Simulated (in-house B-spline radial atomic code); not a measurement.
# Fm⁶⁹⁺: excited configurations in jj coupling

How much energy does it take to promote electrons of Fm⁶⁹⁺ to other shells? Each configuration is solved by itself and compared with the reference.

Method: Dirac-Hartree-Fock, average of configuration, Fermi nucleus, basis-set limit. Code: in-house B-spline radial atomic code version 1.

**1. The system**

```
element       : fermium (Z = 100)
charge        : +69
electrons     : 31
configuration : 1s2 2s2 2p6 3s2 3p6 3d10 4s2 4p-1
Hamiltonian   : Dirac-Coulomb
nucleus       : Fermi, rms radius 5.885 fm
```

In configurations, a minus sign after the shell means j = l − 1/2 and a plus sign j = l + 1/2; the count of electrons follows.

Settings, as recorded:

```ini
Z = 100
electrons = 31.0
configuration = 1s2 2s2 2p6 3s2 3p6 3d10 4s2 4p-1
hamiltonian = dirac
method = hf
spin_polarised = False
nucleus = fermi
rms_radius = 5.885171946257791
mass_number = 257
atomic_mass = 257.095105419
speed_of_light = 137.035999084
```

From the earlier run of the reference: total energy -30482.855684 hartree. Levels, eight at most:

| orbital | occupation | energy (eV) | <r> (bohr) |
| --- | --- | --- | --- |
| 2p3/2 | 4 | -25558.5 | 0.05075 |
| 3s1/2 | 2 | -11600.5 | 0.1270 |
| 3p1/2 | 2 | -11195.9 | 0.1186 |
| 3p3/2 | 4 | -9734.99 | 0.1373 |
| 3d3/2 | 4 | -9139.86 | 0.1176 |
| 3d5/2 | 6 | -8856.25 | 0.1230 |
| 4s1/2 | 2 | -5689.68 | 0.2522 |
| 4p1/2 | 1 | -5527.63 | 0.2464 |

**2. Configuration 1s2 2s2 2p6 3s2 3p6 3d-4 3d+5 4s2 4p+1 8d-1**

Settings: those of step 1 with these lines changed.

```diff
@@ -2,3 +2,3 @@
 electrons = 31.0
-configuration = 1s2 2s2 2p6 3s2 3p6 3d10 4s2 4p-1
+configuration = 1s2 2s2 2p6 3s2 3p6 3d-4 3d+5 4s2 4p+1 8d-1
 hamiltonian = dirac
```

Results of the run (chosen fields of its result record, rounded):

```text
{
  "status": "converged",
  "scf [iteration, energy, orbital gradient]": [
    [1, -30048.4333577, 13.6],
    [2, -30178.0688258, 1.26],
    [3, -30179.1979295, 0.569],
    [4, -30179.4256834, 0.257],
    [5, -30179.4822983, 0.0261],
    [6, -30179.482931, 0.000116],
    [7, -30179.482931, 2.64e-06],
    [8, -30179.482931, 3.4e-08]
  ],
  "energy [hartree]": {"total": -30179.482931, "kinetic": 39948.7956902, "nuclear": -74099.0330364, "coulomb": 4321.27511978, "exact_exchange": -350.520704605},
  "breit [hartree]": {"gaunt": 52.48094, "retardation": -5.203407, "frequency_dependence": -1.459323},
  "qed [hartree]": {"self_energy": 49.0796, "uehling": -14.08022, "wichmann_kroll": 0.8172396},
  "recoil [hartree]": 0.03836636,
  "total_with_corrections [hartree]": -30097.8097396,
  "orbitals [hartree, bohr; first row names the columns]": [
    ["name", "occ", "eps", "<r>"],
    ["1s1/2", 2.0, -5434.9467, 0.012003],
    ["2s1/2", 2.0, -1196.7524, 0.04933],
    ["2p1/2", 2.0, -1163.2443, 0.039464],
    ["2p3/2", 4.0, -946.9039, 0.050704],
    ["3s1/2", 2.0, -432.09541, 0.12657],
    ["3p1/2", 2.0, -417.38235, 0.11822],
    ["3p3/2", 4.0, -363.2107, 0.13666],
    ["3d3/2", 4.0, -342.092, 0.11696],
    ["3d5/2", 5.0, -331.53178, 0.12232],
    ["4s1/2", 2.0, -212.49529, 0.2506],
    ["4p3/2", 1.0, -187.52175, 0.27052],
    ["8d3/2", 1.0, -40.888692, 1.2409]
  ],
  "sum_r [bohr^k]": {"-1": 741.2861, "1": 4.532709, "2": 2.282163},
  "energy_minus_base [hartree]": 303.372753,
  "energy_minus_base_with_corrections [hartree]": 302.829133
}
```

Run time: 0.42 s. Hardware: 1 thread, shared host.

energy_minus_base is the energy less that of the reference run.

**3. Configuration 1s2 2s2 2p6 3s2 3p6 3d-4 3d+5 4s2 4p+1 5f-1**

Settings: those of step 2 with these lines changed.

```diff
@@ -2,3 +2,3 @@
 electrons = 31.0
-configuration = 1s2 2s2 2p6 3s2 3p6 3d-4 3d+5 4s2 4p+1 8d-1
+configuration = 1s2 2s2 2p6 3s2 3p6 3d-4 3d+5 4s2 4p+1 5f-1
 hamiltonian = dirac
```

Result record:

```text
{
  "status": "converged",
  "scf [iteration, energy, orbital gradient]": [
    [1, -30110.5512366, 13.6],
    [2, -30240.0834779, 1.27],
    [3, -30241.2032337, 0.572],
    [4, -30241.4291623, 0.258],
    [5, -30241.4853623, 0.0255],
    [6, -30241.4859872, 0.000125],
    [7, -30241.4859872, 3.04e-06],
    [8, -30241.4859872, 3.62e-08]
  ],
  "energy [hartree]": {"total": -30241.4859872, "kinetic": 40010.6305293, "nuclear": -74274.8029936, "coulomb": 4373.73551041, "exact_exchange": -351.049033349},
  "breit [hartree]": {"gaunt": 52.49998, "retardation": -5.208316, "frequency_dependence": -1.458845},
  "qed [hartree]": {"self_energy": 49.07546, "uehling": -14.07956, "wichmann_kroll": 0.8172023},
  "recoil [hartree]": 0.03843728,
  "total_with_corrections [hartree]": -30159.8016319,
  "orbitals [hartree, bohr; first row names the columns]": [
    ["name", "occ", "eps", "<r>"],
    ["1s1/2", 2.0, -5433.1791, 0.012003],
    ["2s1/2", 2.0, -1194.949, 0.049329],
    ["2p1/2", 2.0, -1161.4458, 0.039464],
    ["2p3/2", 4.0, -945.10196, 0.050703],
    ["3s1/2", 2.0, -430.3499, 0.1266],
    ["3p1/2", 2.0, -415.64504, 0.11825],
    ["3p3/2", 4.0, -361.48234, 0.13671],
    ["3d3/2", 4.0, -340.36961, 0.11701],
    ["3d5/2", 5.0, -329.76608, 0.12237],
    ["4s1/2", 2.0, -211.01761, 0.25087],
    ["4p3/2", 1.0, -186.08605, 0.27089],
    ["5f5/2", 1.0, -102.89464, 0.42252]
  ],
  "sum_r [bohr^k]": {"-1": 743.0438, "1": 3.715989, "2": 0.7589284},
  "energy_minus_base [hartree]": 241.369697,
  "energy_minus_base_with_corrections [hartree]": 240.83724
}
```

It took 0.44 s on 1 thread, shared host.

**4. 1s2 2s2 2p6 3s2 3p6 3d10 4s2 8s1**

Settings: those of step 3 with these lines changed.

```diff
@@ -2,3 +2,3 @@
 electrons = 31.0
-configuration = 1s2 2s2 2p6 3s2 3p6 3d-4 3d+5 4s2 4p+1 5f-1
+configuration = 1s2 2s2 2p6 3s2 3p6 3d10 4s2 8s1
 hamiltonian = dirac
```

Result record:

```text
{
  "status": "converged",
  "scf [iteration, energy, orbital gradient]": [
    [1, -30190.8820719, 13.5],
    [2, -30322.7064526, 1.28],
    [3, -30323.8808608, 0.574],
    [4, -30324.1171627, 0.258],
    [5, -30324.1757375, 0.0269],
    [6, -30324.1764025, 0.000104],
    [7, -30324.1764025, 2.64e-06],
    [8, -30324.1764025, 3.5e-08]
  ],
  "energy [hartree]": {"total": -30324.1764025, "kinetic": 40083.4743849, "nuclear": -74465.3464245, "coulomb": 4418.87835066, "exact_exchange": -361.182713533},
  "breit [hartree]": {"gaunt": 52.65339, "retardation": -5.217557, "frequency_dependence": -1.436636},
  "qed [hartree]": {"self_energy": 49.06061, "uehling": -14.08271, "wichmann_kroll": 0.8173111},
  "recoil [hartree]": 0.03833243,
  "total_with_corrections [hartree]": -30242.3436586,
  "orbitals [hartree, bohr; first row names the columns]": [
    ["name", "occ", "eps", "<r>"],
    ["1s1/2", 2.0, -5431.1918, 0.012003],
    ["2s1/2", 2.0, -1192.8437, 0.049341],
    ["2p1/2", 2.0, -1159.2614, 0.039467],
    ["2p3/2", 4.0, -943.08303, 0.050735],
    ["3s1/2", 2.0, -429.53042, 0.12687],
    ["3p1/2", 2.0, -414.56006, 0.11854],
    ["3p3/2", 4.0, -360.92053, 0.13708],
    ["3d3/2", 4.0, -339.12935, 0.11744],
    ["3d5/2", 6.0, -328.71493, 0.12283],
    ["4s1/2", 2.0, -211.22294, 0.25146],
    ["8s1/2", 1.0, -44.438926, 1.1812]
  ],
  "sum_r [bohr^k]": {"-1": 744.9493, "1": 4.33451, "2": 2.048221},
  "energy_minus_base [hartree]": 158.679281,
  "energy_minus_base_with_corrections [hartree]": 158.295214
}
```

It took 0.37 s on 1 thread, shared host.

**5. 1s2 2s2 2p6 3s2 3p-1 3p+4 3d10 4s2 4p+1 8f-1**

Settings: those of step 4 with these lines changed.

```diff
@@ -2,3 +2,3 @@
 electrons = 31.0
-configuration = 1s2 2s2 2p6 3s2 3p6 3d10 4s2 8s1
+configuration = 1s2 2s2 2p6 3s2 3p-1 3p+4 3d10 4s2 4p+1 8f-1
 hamiltonian = dirac
```

Result record:

```text
{
  "status": "converged",
  "scf [iteration, energy, orbital gradient]": [
    [1, -29956.4775117, 13.7],
    [2, -30090.8567709, 1.3],
    [3, -30092.0482933, 0.585],
    [4, -30092.287963, 0.264],
    [5, -30092.347323, 0.0268],
    [6, -30092.3480024, 0.000145],
    [7, -30092.3480024, 3.82e-06],
    [8, -30092.3480024, 2.49e-08]
  ],
  "energy [hartree]": {"total": -30092.3480024, "kinetic": 39671.4300324, "nuclear": -73725.6370853, "coulomb": 4309.23766933, "exact_exchange": -347.378618919},
  "breit [hartree]": {"gaunt": 51.63952, "retardation": -5.143137, "frequency_dependence": -1.492154},
  "qed [hartree]": {"self_energy": 48.93855, "uehling": -14.03012, "wichmann_kroll": 0.8137067},
  "recoil [hartree]": 0.03873039,
  "total_with_corrections [hartree]": -30011.5829069,
  "orbitals [hartree, bohr; first row names the columns]": [
    ["name", "occ", "eps", "<r>"],
    ["1s1/2", 2.0, -5437.5862, 0.012001],
    ["2s1/2", 2.0, -1197.3594, 0.049307],
    ["2p1/2", 2.0, -1163.5974, 0.039479],
    ["2p3/2", 4.0, -947.62581, 0.050686],
    ["3s1/2", 2.0, -431.79531, 0.12658],
    ["3p1/2", 1.0, -417.75899, 0.11813],
    ["3p3/2", 4.0, -363.4349, 0.13661],
    ["3d3/2", 4.0, -341.57358, 0.11695],
    ["3d5/2", 6.0, -331.57151, 0.1223],
    ["4s1/2", 2.0, -212.49741, 0.25057],
    ["4p3/2", 1.0, -187.56039, 0.27045],
    ["8f5/2", 1.0, -39.531832, 1.2408]
  ],
  "sum_r [bohr^k]": {"-1": 737.5514, "1": 4.536095, "2": 2.291529},
  "energy_minus_base [hartree]": 390.507681,
  "energy_minus_base_with_corrections [hartree]": 389.055965
}
```

Wall time 0.47 s (1 thread, shared host).

**6. Configuration 1s2 2s2 2p6 3s2 3p6 3d10 4s2 8f-1**

Settings: those of step 5 with these lines changed.

```diff
@@ -2,3 +2,3 @@
 electrons = 31.0
-configuration = 1s2 2s2 2p6 3s2 3p-1 3p+4 3d10 4s2 4p+1 8f-1
+configuration = 1s2 2s2 2p6 3s2 3p6 3d10 4s2 8f-1
 hamiltonian = dirac
```

Result record:

```text
{
  "status": "converged",
  "scf [iteration, energy, orbital gradient]": [
    [1, -30185.798328, 13.5],
    [2, -30317.7342177, 1.28],
    [3, -30318.8970259, 0.575],
    [4, -30319.1313407, 0.259],
    [5, -30319.1895414, 0.0268],
    [6, -30319.190194, 0.000109],
    [7, -30319.190194, 3.09e-06],
    [8, -30319.190194, 3.25e-08]
  ],
  "energy [hartree]": {"total": -30319.190194, "kinetic": 40071.7551737, "nuclear": -74448.0267779, "coulomb": 4418.23345456, "exact_exchange": -361.152044375},
  "breit [hartree]": {"gaunt": 52.63518, "retardation": -5.215436, "frequency_dependence": -1.436952},
  "qed [hartree]": {"self_energy": 49.03387, "uehling": -14.07486, "wichmann_kroll": 0.8168892},
  "recoil [hartree]": 0.03831318,
  "total_with_corrections [hartree]": -30237.3931935,
  "orbitals [hartree, bohr; first row names the columns]": [
    ["name", "occ", "eps", "<r>"],
    ["1s1/2", 2.0, -5431.2757, 0.012003],
    ["2s1/2", 2.0, -1192.8686, 0.049341],
    ["2p1/2", 2.0, -1159.3039, 0.039466],
    ["2p3/2", 4.0, -943.11271, 0.050734],
    ["3s1/2", 2.0, -429.53292, 0.12688],
    ["3p1/2", 2.0, -414.57354, 0.11854],
    ["3p3/2", 4.0, -360.92905, 0.13708],
    ["3d3/2", 4.0, -339.14635, 0.11744],
    ["3d5/2", 6.0, -328.72081, 0.12283],
    ["4s1/2", 2.0, -211.23476, 0.25148],
    ["8f5/2", 1.0, -39.452741, 1.2433]
  ],
  "sum_r [bohr^k]": {"-1": 744.776, "1": 4.396736, "2": 2.235576},
  "energy_minus_base [hartree]": 163.66549,
  "energy_minus_base_with_corrections [hartree]": 163.245679
}
```

Run time: 0.47 s. Hardware: 1 thread, shared host.

Radial density 4πr²n(r) and radial functions P(r) = rR(r):

| r (bohr) | 4πr²n | 4s1/2 | 8f5/2 |
| --- | --- | --- | --- |
| 0.00135 | 51.56 | 0.5041 | 0.0000 |
| 0.00207 | 80.47 | 0.6117 | 0.0000 |
| 0.00317 | 115.9 | 0.6963 | 0.0000 |
| 0.00485 | 148.7 | 0.7083 | 0.0001 |
| 0.00741 | 162.6 | 0.5698 | 0.0002 |
| 0.0113 | 149.6 | 0.1990 | 0.0009 |
| 0.0173 | 137.9 | -0.4102 | 0.0039 |
| 0.0265 | 169.0 | -0.9813 | 0.0159 |
| 0.0406 | 189.2 | -0.8570 | 0.0584 |
| 0.0621 | 147.2 | 0.3936 | 0.1809 |
| 0.0949 | 164.5 | 1.5101 | 0.4221 |
| 0.145 | 124.3 | 0.1319 | 0.5629 |
| 0.222 | 31.96 | -2.2472 | -0.0382 |
| 0.340 | 6.000 | -1.6159 | -0.5865 |
| 0.520 | 0.6006 | -0.2317 | 0.7014 |
| 0.795 | 0.5240 | -0.0041 | -0.7234 |
| 1.22 | 0.6955 | 0.0000 | 0.8337 |
| 1.86 | 0.2500 | 0.0000 | 0.5000 |
| 2.84 | 2.353e-05 | 0.0000 | 0.0049 |
| 4.32 | 1.790e-10 | 0.0000 | 0.0000 |

On the record's full grid the radial density has clear maxima near r = 0.0074, 0.041, 0.12, 0.80, 1.5 bohr.

**7. Run with 1s2 2s2 2p6 3s2 3p6 3d10 4s2 4p+1**

Settings: those of step 6 with these lines changed.

```diff
@@ -2,3 +2,3 @@
 electrons = 31.0
-configuration = 1s2 2s2 2p6 3s2 3p6 3d10 4s2 8f-1
+configuration = 1s2 2s2 2p6 3s2 3p6 3d10 4s2 4p+1
 hamiltonian = dirac
```

Result record:

```text
{
  "status": "converged",
  "scf [iteration, energy, orbital gradient]": [
    [1, -30332.4381941, 13.4],
    [2, -30462.6639405, 1.31],
    [3, -30463.918622, 0.588],
    [4, -30464.1686827, 0.264],
    [5, -30464.2298491, 0.0278],
    [6, -30464.2306045, 0.000112],
    [7, -30464.2306045, 3.5e-06],
    [8, -30464.2306045, 2.73e-08]
  ],
  "energy [hartree]": {"total": -30464.2306045, "kinetic": 40226.4938983, "nuclear": -74839.0182914, "coulomb": 4511.53393782, "exact_exchange": -363.240149141},
  "breit [hartree]": {"gaunt": 52.89681, "retardation": -5.265564, "frequency_dependence": -1.463404},
  "qed [hartree]": {"self_energy": 49.06799, "uehling": -14.07238, "wichmann_kroll": 0.8167948},
  "recoil [hartree]": 0.03841752,
  "total_with_corrections [hartree]": -30382.2119369,
  "orbitals [hartree, bohr; first row names the columns]": [
    ["name", "occ", "eps", "<r>"],
    ["1s1/2", 2.0, -5427.4351, 0.012003],
    ["2s1/2", 2.0, -1189.4505, 0.04935],
    ["2p1/2", 2.0, -1155.7585, 0.039476],
    ["2p3/2", 4.0, -939.74338, 0.050744],
    ["3s1/2", 2.0, -426.65462, 0.12695],
    ["3p1/2", 2.0, -411.61026, 0.11863],
    ["3p3/2", 4.0, -358.14299, 0.1372],
    ["3d3/2", 4.0, -336.17701, 0.11757],
    ["3d5/2", 6.0, -325.81108, 0.12297],
    ["4s1/2", 2.0, -209.24642, 0.25218],
    ["4p3/2", 1.0, -184.5061, 0.27252]
  ],
  "sum_r [bohr^k]": {"-1": 748.6858, "1": 3.429554, "2": 0.5781031},
  "energy_minus_base [hartree]": 18.6250794,
  "energy_minus_base_with_corrections [hartree]": 18.4269353
}
```

Wall time 0.36 s (1 thread, shared host).

**8. The excitation energies**

| net move | configuration | energy above the reference (eV) | with Breit, QED, recoil (eV) | largest <r> (bohr) |
| --- | --- | --- | --- | --- |
| 4p1/2 → 4p3/2 | 1s2 2s2 2p6 3s2 3p6 3d10 4s2 4p+1 | 506.81 | 501.42 | 0.273 |
| 4p1/2 → 8s | 1s2 2s2 2p6 3s2 3p6 3d10 4s2 8s1 | 4317.88 | 4307.43 | 1.18 |
| 4p1/2 → 8f5/2 | 1s2 2s2 2p6 3s2 3p6 3d10 4s2 8f-1 | 4453.56 | 4442.14 | 1.24 |
| 3d5/2, 4p1/2 → 4p3/2, 5f5/2 | 1s2 2s2 2p6 3s2 3p6 3d-4 3d+5 4s2 4p+1 5f-1 | 6568.00 | 6553.52 | 0.423 |
| 3d5/2, 4p1/2 → 4p3/2, 8d3/2 | 1s2 2s2 2p6 3s2 3p6 3d-4 3d+5 4s2 4p+1 8d-1 | 8255.19 | 8240.40 | 1.24 |
| 3p1/2, 4p1/2 → 4p3/2, 8f5/2 | 1s2 2s2 2p6 3s2 3p-1 3p+4 3d10 4s2 4p+1 8f-1 | 10626.3 | 10586.8 | 1.24 |

What this shows: The lowest of them is 4p1/2 → 4p3/2 at 506.81 eV and the highest 3p1/2, 4p1/2 → 4p3/2, 8f5/2 at 10626.3 eV. 3 of them lie more than 2 % above the ionisation threshold that Koopmans' theorem gives (5527.63 eV), where such states can decay by emitting an electron. These are averages over configurations, without correlation, not spectroscopic levels.
